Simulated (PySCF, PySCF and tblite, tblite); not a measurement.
# C₈H₁₀O: conformers and averaged spectra, part 2 of 4

PySCF and tblite. Atoms count from 0. The steps go on from the part before.

## 6. Shieldings, conformer 3: CAM-B3LYP/pcSseg-1 in dimethylsulfoxide

The job: settings as JSON, then the geometry in Å.

```
{"job": {"xc": "CAM-B3LYP", "basis": "pcSseg-1", "solvent": "dimethylsulfoxide", "kind": "nmr", "pop": false}, "charge": 0, "multiplicity": 1}
C      3.291764     1.580355    -0.228682
C      2.555137     0.695325     0.096823
C      1.630585    -0.360435     0.469020
C      0.226816     0.164912     0.663808
C     -0.591240    -0.417860    -0.205558
C     -2.056054    -0.255084    -0.440024
C     -2.715395     0.715572     0.529469
O      0.024905    -1.335680    -1.017569
C      1.405576    -1.379569    -0.675491
H      3.947931     2.350837    -0.504875
H      2.009024    -0.848461     1.375733
H     -0.012072     0.912886     1.390737
H     -2.523298    -1.240904    -0.363679
H     -2.199103     0.085684    -1.469468
H     -3.779679     0.786924     0.318644
H     -2.278049     1.706239     0.435683
H     -2.588961     0.376508     1.554571
H      1.651163    -2.401845    -0.371264
H      1.991144    -1.126154    -1.565342
```

What it wrote:

```text
coarse grid: 15976 points
cycle   1  E = -385.5936264039  dE =  1.653e+00  |g| = 6.173e-01  |ddm| = 4.093e+00
cycle   2  E = -385.5951148077  dE = -1.488e-03  |g| = 6.677e-01  |ddm| = 8.934e-01
cycle   3  E = -385.6706699274  dE = -7.556e-02  |g| = 9.190e-02  |ddm| = 4.301e-01
cycle   4  E = -385.6720261471  dE = -1.356e-03  |g| = 3.838e-02  |ddm| = 8.960e-02
cycle   5  E = -385.6723440908  dE = -3.179e-04  |g| = 1.122e-02  |ddm| = 4.020e-02
cycle   6  E = -385.6723707762  dE = -2.669e-05  |g| = 3.474e-03  |ddm| = 1.086e-02
cycle   7  E = -385.6723735058  dE = -2.730e-06  |g| = 8.765e-04  |ddm| = 2.961e-03
final grid: 154592 points
cycle   8  E = -385.7615052281  dE = -4.143e-05  |g| = 4.926e-03  |ddm| = 2.624e-02
cycle   9  E = -385.7615048798  dE =  3.483e-07  |g| = 5.402e-03  |ddm| = 7.278e-03
cycle  10  E = -385.7615103768  dE = -5.497e-06  |g| = 7.296e-04  |ddm| = 3.532e-03
cycle  11  E = -385.7615104710  dE = -9.423e-08  |g| = 1.606e-04  |ddm| = 6.016e-04
cycle  12  E = -385.7615104770  dE = -5.951e-09  |g| = 3.666e-05  |ddm| = 2.081e-04
cycle  13  E = -385.7615104773  dE = -3.276e-10  |g| = 1.232e-05  |ddm| = 4.608e-05
converged SCF energy = -385.7615104773

GIAO shielding tensors (ppm)
atom      isotropic    diamagn.    paramagn.     s11        s22        s33       span
  0 C      107.991     256.893    -148.903     39.416     41.593    242.963    203.546
  1 C       89.458     265.626    -176.168    -20.745    -11.799    300.918    321.663
  2 C      149.254     247.674     -98.420    125.938    157.258    164.567     38.629
  3 C       84.309     254.992    -170.682     -4.699    118.381    139.245    143.944
  4 C        7.660     258.629    -250.970    -95.348     46.264     72.062    167.409
  5 C      160.218     245.800     -85.581    153.211    153.618    173.826     20.615
  6 C      174.255     246.505     -72.250    165.266    172.222    185.275     20.009
  7 O      203.696     402.404    -198.708    134.396    170.060    306.632    172.237
  8 C      104.921     243.650    -138.729     66.117     96.473    152.172     86.054
  9 H       29.684      34.051      -4.367     24.579     24.666     39.808     15.229
 10 H       27.766      27.690       0.076     23.402     26.482     33.414     10.012
 11 H       26.952      35.020      -8.068     23.836     26.813     30.206      6.369
 12 H       29.611      28.816       0.795     24.421     29.180     35.232     10.811
 13 H       29.562      29.487       0.076     24.712     28.899     35.077     10.365
 14 H       30.487      26.382       4.105     25.682     27.750     38.028     12.346
 15 H       30.541      30.747      -0.206     26.282     29.372     35.968      9.686
 16 H       30.606      30.099       0.507     26.504     29.125     36.190      9.687
 17 H       26.834      28.335      -1.502     22.219     26.761     31.521      9.302
 18 H       27.129      28.610      -1.481     22.797     27.405     31.186      8.388
```

Wall time 41 s (1 thread of AMD EPYC 7B13, shared host); peak memory 1.2 GiB.

This run: HOMO -7.65 eV, LUMO 1.83 eV; dipole 0.85 D.

## 7. Couplings, conformer 1: B3LYP/6-31G*+pcJ-1

The job: settings as JSON, then the geometry in Å.

```
{"job": {"xc": "B3LYP", "basis": {"default": "6-31G*", "H": "pcJ-1"}, "nuclei": ["H", "F", "P", "Si", "B"], "kind": "j"}, "charge": 0, "multiplicity": 1}
C     -3.003275    -0.574000    -1.854197
C     -2.473025    -0.207428    -0.846072
C     -1.787040     0.223844     0.358490
C     -0.623597    -0.680575     0.692345
C      0.505319     0.019534     0.671422
C      1.912761    -0.424425     0.888412
C      2.659067    -0.515063    -0.443690
O      0.330682     1.347154     0.385118
C     -1.056720     1.577331     0.168201
H     -3.482967    -0.892095    -2.731173
H     -2.515603     0.268467     1.177440
H     -0.734636    -1.727625     0.886874
H      1.906002    -1.396918     1.381957
H      2.414028     0.298403     1.535097
H      3.690391    -0.817888    -0.279624
H      2.652729     0.452174    -0.939654
H      2.180122    -1.242314    -1.095511
H     -1.395222     2.333116     0.883699
H     -1.188818     1.967559    -0.846597
```

What it wrote:

```text
coarse grid: 15976 points
cycle   1  E = -385.9685833081  dE =  1.346e+00  |g| = 6.788e-01  |ddm| = 4.213e+00
cycle   2  E = -385.9142570439  dE =  5.433e-02  |g| = 8.790e-01  |ddm| = 1.323e+00
cycle   3  E = -386.0673963937  dE = -1.531e-01  |g| = 1.785e-01  |ddm| = 8.053e-01
cycle   4  E = -386.0734241185  dE = -6.028e-03  |g| = 6.390e-02  |ddm| = 2.022e-01
cycle   5  E = -386.0742271199  dE = -8.030e-04  |g| = 3.008e-02  |ddm| = 7.750e-02
cycle   6  E = -386.0744352473  dE = -2.081e-04  |g| = 8.687e-03  |ddm| = 2.993e-02
cycle   7  E = -386.0744517918  dE = -1.654e-05  |g| = 3.129e-03  |ddm| = 9.478e-03
cycle   8  E = -386.0744541916  dE = -2.400e-06  |g| = 6.017e-04  |ddm| = 3.176e-03
final grid: 154592 points
cycle   9  E = -386.0037623427  dE = -4.760e-05  |g| = 7.225e-03  |ddm| = 3.669e-02
cycle  10  E = -386.0037550108  dE =  7.332e-06  |g| = 9.222e-03  |ddm| = 1.409e-02
cycle  11  E = -386.0037750413  dE = -2.003e-05  |g| = 2.054e-03  |ddm| = 8.488e-03
cycle  12  E = -386.0037759600  dE = -9.187e-07  |g| = 4.899e-04  |ddm| = 1.930e-03
cycle  13  E = -386.0037760126  dE = -5.259e-08  |g| = 2.043e-04  |ddm| = 5.734e-04
cycle  14  E = -386.0037760218  dE = -9.192e-09  |g| = 4.380e-05  |ddm| = 1.856e-04
cycle  15  E = -386.0037760222  dE = -3.967e-10  |g| = 1.307e-05  |ddm| = 4.920e-05
converged SCF energy = -386.0037760222

Indirect spin-spin couplings (Hz)
  i      j    bonds     total        FC       PSO       DSO        SD
  9 H   10 H    4     -3.806    -3.280     0.992    -1.518         -
  9 H   11 H    5     -0.205     0.113     0.426    -0.744         -
  9 H   12 H    7     -0.226    -0.017     0.357    -0.566         -
  9 H   13 H    7     -0.251     0.021     0.512    -0.783         -
  9 H   14 H    8     -0.200    -0.018     0.350    -0.532         -
  9 H   17 H    5     -0.396     0.006     0.717    -1.119         -
 10 H   11 H    3      2.846     2.958     0.591    -0.703         -
 10 H   13 H    5      2.312     2.596     0.640    -0.925         -
 10 H   15 H    6     -0.448    -0.144     0.711    -1.015         -
 10 H   16 H    6     -0.363    -0.104     0.613    -0.872         -
 10 H   17 H    3     13.984    13.662    -0.346     0.668         -
 10 H   18 H    3      7.350     7.917     1.338    -1.906         -
 11 H   12 H    4      0.212    -0.133    -0.829     1.174         -
 11 H   13 H    4     -1.522    -1.079     0.917    -1.361         -
 11 H   14 H    5     -0.472    -0.230     0.585    -0.827         -
 11 H   15 H    5     -0.235     0.102     0.710    -1.048         -
 11 H   16 H    5      0.188     0.081    -0.282     0.389         -
 11 H   17 H    4     -0.941    -0.336     1.264    -1.869         -
 11 H   18 H    4     -0.859    -0.244     1.280    -1.895         -
 12 H   13 H    2    -13.042   -12.696     1.848    -2.194         -
 12 H   14 H    3      3.714     3.832     0.393    -0.511         -
 12 H   15 H    3     15.164    16.039     1.905    -2.779         -
 12 H   16 H    3      4.340     4.398     0.325    -0.384         -
 12 H   17 H    5     -0.174     0.221     0.846    -1.241         -
 12 H   18 H    5     -0.482    -0.037     0.965    -1.410         -
 13 H   14 H    3      4.283     4.358     0.341    -0.416         -
 13 H   15 H    3      4.044     4.076     0.311    -0.343         -
 13 H   16 H    3     14.562    15.432     1.911    -2.781         -
 13 H   17 H    5     -0.309    -0.095     0.456    -0.670         -
 14 H   15 H    2    -13.735   -13.212     2.149    -2.672         -
 14 H   16 H    2    -13.444   -12.906     2.162    -2.701         -
 14 H   17 H    6     -0.340    -0.017     0.760    -1.083         -
 14 H   18 H    6     -0.179     0.083     0.603    -0.865         -
 15 H   16 H    2    -13.727   -13.249     2.022    -2.500         -
 15 H   17 H    6     -0.232     0.004     0.546    -0.782         -
 16 H   17 H    6     -0.340    -0.003     0.764    -1.101         -
 17 H   18 H    2    -10.550   -10.221     1.659    -1.988         -
```

It took 37 s on 1 thread of AMD EPYC 7B13, shared host; peak memory 1.1 GiB.

Key values: HOMO -5.72 eV, LUMO 0.76 eV; dipole 0.53 D.

## 8. Couplings, conformer 2: B3LYP/6-31G*+pcJ-1

The job: settings as JSON, then the geometry in Å.

```
{"job": {"xc": "B3LYP", "basis": {"default": "6-31G*", "H": "pcJ-1"}, "nuclei": ["H", "F", "P", "Si", "B"], "kind": "j"}, "charge": 0, "multiplicity": 1}
C     -3.803598     0.717270    -0.444380
C     -2.778226     0.111073    -0.558243
C     -1.513197    -0.591073    -0.678805
C     -0.360925     0.362312    -0.893899
C      0.499181     0.256355     0.113218
C      1.787570     0.969040     0.352594
C      2.979731     0.045662     0.097402
O      0.145651    -0.677934     1.049816
C     -1.083059    -1.271011     0.645625
H     -4.709291     1.238443    -0.352379
H     -1.596258    -1.317260    -1.496744
H     -0.301279     1.027179    -1.731066
H      1.810708     1.307917     1.390295
H      1.837492     1.838513    -0.303698
H      2.922520    -0.824201     0.746624
H      3.911602     0.569508     0.295428
H      2.983179    -0.291782    -0.936620
H     -0.921543    -2.346620     0.521759
H     -1.820061    -1.114140     1.439980
```

What it wrote:

```text
coarse grid: 15976 points
cycle   1  E = -385.9690701016  dE =  1.346e+00  |g| = 6.788e-01  |ddm| = 4.217e+00
cycle   2  E = -385.9146817916  dE =  5.439e-02  |g| = 8.793e-01  |ddm| = 1.329e+00
cycle   3  E = -386.0678146224  dE = -1.531e-01  |g| = 1.801e-01  |ddm| = 8.107e-01
cycle   4  E = -386.0739783357  dE = -6.164e-03  |g| = 6.361e-02  |ddm| = 2.053e-01
cycle   5  E = -386.0747666419  dE = -7.883e-04  |g| = 3.058e-02  |ddm| = 7.673e-02
cycle   6  E = -386.0749836584  dE = -2.170e-04  |g| = 8.465e-03  |ddm| = 3.008e-02
cycle   7  E = -386.0749990975  dE = -1.544e-05  |g| = 3.210e-03  |ddm| = 9.259e-03
cycle   8  E = -386.0750016359  dE = -2.538e-06  |g| = 5.705e-04  |ddm| = 3.246e-03
final grid: 154592 points
cycle   9  E = -386.0039829062  dE = -4.739e-05  |g| = 7.068e-03  |ddm| = 3.525e-02
cycle  10  E = -386.0039767466  dE =  6.160e-06  |g| = 8.780e-03  |ddm| = 1.382e-02
cycle  11  E = -386.0039953399  dE = -1.859e-05  |g| = 1.829e-03  |ddm| = 8.090e-03
cycle  12  E = -386.0039960601  dE = -7.202e-07  |g| = 4.789e-04  |ddm| = 1.709e-03
cycle  13  E = -386.0039961100  dE = -4.991e-08  |g| = 1.991e-04  |ddm| = 5.655e-04
cycle  14  E = -386.0039961190  dE = -8.957e-09  |g| = 4.109e-05  |ddm| = 1.857e-04
cycle  15  E = -386.0039961193  dE = -3.719e-10  |g| = 8.757e-06  |ddm| = 4.563e-05
converged SCF energy = -386.0039961193

Indirect spin-spin couplings (Hz)
  i      j    bonds     total        FC       PSO       DSO        SD
  9 H   10 H    4     -3.851    -3.326     0.991    -1.516         -
  9 H   11 H    5     -0.205     0.114     0.428    -0.747         -
  9 H   12 H    7     -0.258    -0.075     0.288    -0.471         -
  9 H   13 H    7     -0.168     0.004     0.263    -0.435         -
  9 H   14 H    8     -0.203    -0.001     0.378    -0.580         -
  9 H   15 H    8     -0.183     0.005     0.376    -0.564         -
  9 H   16 H    8     -0.187    -0.000     0.344    -0.532         -
  9 H   17 H    5     -0.393     0.009     0.720    -1.122         -
 10 H   11 H    3      2.827     2.936     0.583    -0.692         -
 10 H   12 H    5      0.940     1.356     0.943    -1.358         -
 10 H   13 H    5      0.260     0.541     0.673    -0.954         -
 10 H   14 H    6     -0.278    -0.148     0.296    -0.426         -
 10 H   15 H    6      0.233     0.483     0.604    -0.854         -
 10 H   17 H    3     14.155    13.826    -0.361     0.689         -
 10 H   18 H    3      6.988     7.549     1.326    -1.887         -
 11 H   12 H    4     -1.670    -1.243     0.887    -1.314         -
 11 H   13 H    4      0.282    -0.073    -0.851     1.206         -
 11 H   14 H    5     -0.246     0.099     0.732    -1.077         -
 11 H   15 H    5     -0.435    -0.191     0.591    -0.834         -
 11 H   16 H    5      0.161     0.086    -0.210     0.284         -
 11 H   17 H    4     -0.956    -0.354     1.255    -1.857         -
 11 H   18 H    4     -0.838    -0.219     1.289    -1.908         -
 12 H   13 H    2    -13.254   -12.913     1.839    -2.180         -
 12 H   14 H    3      4.071     4.103     0.310    -0.341         -
 12 H   15 H    3      4.319     4.393     0.340    -0.414         -
 12 H   16 H    3     14.609    15.480     1.917    -2.788         -
 12 H   18 H    5     -0.275    -0.075     0.426    -0.626         -
 13 H   14 H    3     15.140    16.016     1.908    -2.784         -
 13 H   15 H    3      3.728     3.845     0.390    -0.507         -
 13 H   16 H    3      4.268     4.334     0.337    -0.403         -
 13 H   17 H    5     -0.444     0.004     0.965    -1.413         -
 13 H   18 H    5     -0.203     0.192     0.850    -1.244         -
 14 H   15 H    2    -13.779   -13.254     2.155    -2.679         -
 14 H   16 H    2    -13.607   -13.123     2.040    -2.523         -
 14 H   18 H    6     -0.215     0.004     0.520    -0.740         -
 15 H   16 H    2    -13.533   -12.996     2.167    -2.704         -
 15 H   17 H    6     -0.195     0.074     0.617    -0.886         -
 15 H   18 H    6     -0.329    -0.015     0.748    -1.062         -
 16 H   18 H    6     -0.331    -0.006     0.752    -1.076         -
 17 H   18 H    2    -10.568   -10.239     1.659    -1.989         -
```

Run time: 38 s. Hardware: 1 thread of AMD EPYC 7B13, shared host; peak memory 1.1 GiB.

Key values: HOMO -5.73 eV, LUMO 0.70 eV; dipole 0.59 D.

## 9. Couplings, conformer 3: B3LYP/6-31G*+pcJ-1

The job: settings as JSON, then the geometry in Å.

```
{"job": {"xc": "B3LYP", "basis": {"default": "6-31G*", "H": "pcJ-1"}, "nuclei": ["H", "F", "P", "Si", "B"], "kind": "j"}, "charge": 0, "multiplicity": 1}
C      3.291764     1.580355    -0.228682
C      2.555137     0.695325     0.096823
C      1.630585    -0.360435     0.469020
C      0.226816     0.164912     0.663808
C     -0.591240    -0.417860    -0.205558
C     -2.056054    -0.255084    -0.440024
C     -2.715395     0.715572     0.529469
O      0.024905    -1.335680    -1.017569
C      1.405576    -1.379569    -0.675491
H      3.947931     2.350837    -0.504875
H      2.009024    -0.848461     1.375733
H     -0.012072     0.912886     1.390737
H     -2.523298    -1.240904    -0.363679
H     -2.199103     0.085684    -1.469468
H     -3.779679     0.786924     0.318644
H     -2.278049     1.706239     0.435683
H     -2.588961     0.376508     1.554571
H      1.651163    -2.401845    -0.371264
H      1.991144    -1.126154    -1.565342
```

What it wrote:

```text
coarse grid: 15976 points
cycle   1  E = -385.9681947776  dE =  1.349e+00  |g| = 6.809e-01  |ddm| = 4.228e+00
cycle   2  E = -385.9175411065  dE =  5.065e-02  |g| = 8.704e-01  |ddm| = 1.310e+00
cycle   3  E = -386.0687480471  dE = -1.512e-01  |g| = 1.647e-01  |ddm| = 7.681e-01
cycle   4  E = -386.0736982835  dE = -4.950e-03  |g| = 6.172e-02  |ddm| = 1.845e-01
cycle   5  E = -386.0744301124  dE = -7.318e-04  |g| = 2.989e-02  |ddm| = 7.604e-02
cycle   6  E = -386.0746401267  dE = -2.100e-04  |g| = 7.925e-03  |ddm| = 2.950e-02
cycle   7  E = -386.0746536442  dE = -1.352e-05  |g| = 3.012e-03  |ddm| = 8.901e-03
cycle   8  E = -386.0746558632  dE = -2.219e-06  |g| = 6.070e-04  |ddm| = 3.117e-03
final grid: 154592 points
cycle   9  E = -386.0040641045  dE = -4.894e-05  |g| = 7.348e-03  |ddm| = 3.878e-02
cycle  10  E = -386.0040550997  dE =  9.005e-06  |g| = 9.754e-03  |ddm| = 1.461e-02
cycle  11  E = -386.0040767149  dE = -2.162e-05  |g| = 2.424e-03  |ddm| = 9.186e-03
cycle  12  E = -386.0040780455  dE = -1.331e-06  |g| = 4.768e-04  |ddm| = 2.277e-03
cycle  13  E = -386.0040780931  dE = -4.763e-08  |g| = 2.170e-04  |ddm| = 5.773e-04
cycle  14  E = -386.0040781030  dE = -9.838e-09  |g| = 5.514e-05  |ddm| = 2.022e-04
cycle  15  E = -386.0040781036  dE = -6.301e-10  |g| = 2.028e-05  |ddm| = 6.472e-05
converged SCF energy = -386.0040781036

Indirect spin-spin couplings (Hz)
  i      j    bonds     total        FC       PSO       DSO        SD
  9 H   10 H    4     -3.844    -3.320     0.989    -1.514         -
  9 H   11 H    5     -0.197     0.115     0.411    -0.723         -
  9 H   12 H    7     -0.250     0.020     0.507    -0.777         -
  9 H   13 H    7     -0.236    -0.061     0.256    -0.431         -
  9 H   14 H    8     -0.184     0.001     0.364    -0.549         -
  9 H   16 H    8     -0.175     0.001     0.311    -0.487         -
  9 H   17 H    5     -0.396     0.006     0.720    -1.122         -
 10 H   11 H    3      2.905     2.992     0.544    -0.631         -
 10 H   12 H    5      3.288     3.552     0.580    -0.844         -
 10 H   13 H    5      2.024     2.440     0.939    -1.354         -
 10 H   14 H    6     -0.369    -0.103     0.655    -0.920         -
 10 H   15 H    6     -0.247    -0.066     0.471    -0.651         -
 10 H   17 H    3     14.059    13.734    -0.352     0.676         -
 10 H   18 H    3      7.121     7.687     1.335    -1.900         -
 11 H   12 H    4     -2.469    -2.030     0.870    -1.309         -
 11 H   13 H    4     -2.655    -2.255     0.791    -1.191         -
 11 H   15 H    5      0.680     0.110    -1.235     1.805         -
 11 H   16 H    5      0.659     0.142    -1.104     1.621         -
 11 H   17 H    4     -0.947    -0.353     1.243    -1.837         -
 11 H   18 H    4     -0.848    -0.238     1.270    -1.880         -
 12 H   13 H    2    -18.807   -18.627     1.772    -1.952         -
 12 H   14 H    3      4.254     4.345     0.333    -0.425         -
 12 H   15 H    3     14.924    15.800     1.911    -2.787         -
 12 H   16 H    3      3.723     3.830     0.331    -0.438         -
 12 H   17 H    5     -0.234    -0.038     0.398    -0.593         -
 13 H   14 H    3      3.988     4.088     0.355    -0.454         -
 13 H   15 H    3      4.014     4.107     0.307    -0.401         -
 13 H   16 H    3     14.714    15.590     1.914    -2.791         -
 13 H   17 H    5     -0.160     0.231     0.896    -1.287         -
 14 H   15 H    2    -14.145   -13.625     2.163    -2.684         -
 14 H   16 H    2    -14.105   -13.582     2.162    -2.685         -
 14 H   17 H    6     -0.205     0.080     0.669    -0.954         -
 14 H   18 H    6     -0.204     0.081     0.676    -0.961         -
 15 H   16 H    2    -13.248   -12.788     2.075    -2.536         -
 15 H   17 H    6     -0.258     0.054     0.700    -1.012         -
 15 H   18 H    6     -0.224    -0.006     0.467    -0.685         -
 16 H   17 H    6     -0.207    -0.009     0.419    -0.617         -
 16 H   18 H    6     -0.251     0.060     0.703    -1.014         -
 17 H   18 H    2    -10.486   -10.155     1.668    -1.999         -
```

Wall time 39 s (1 thread of AMD EPYC 7B13, shared host); peak memory 1 GiB.

In short: HOMO -5.74 eV, LUMO 0.83 eV; dipole 0.62 D.

[end of part 2 of 4]
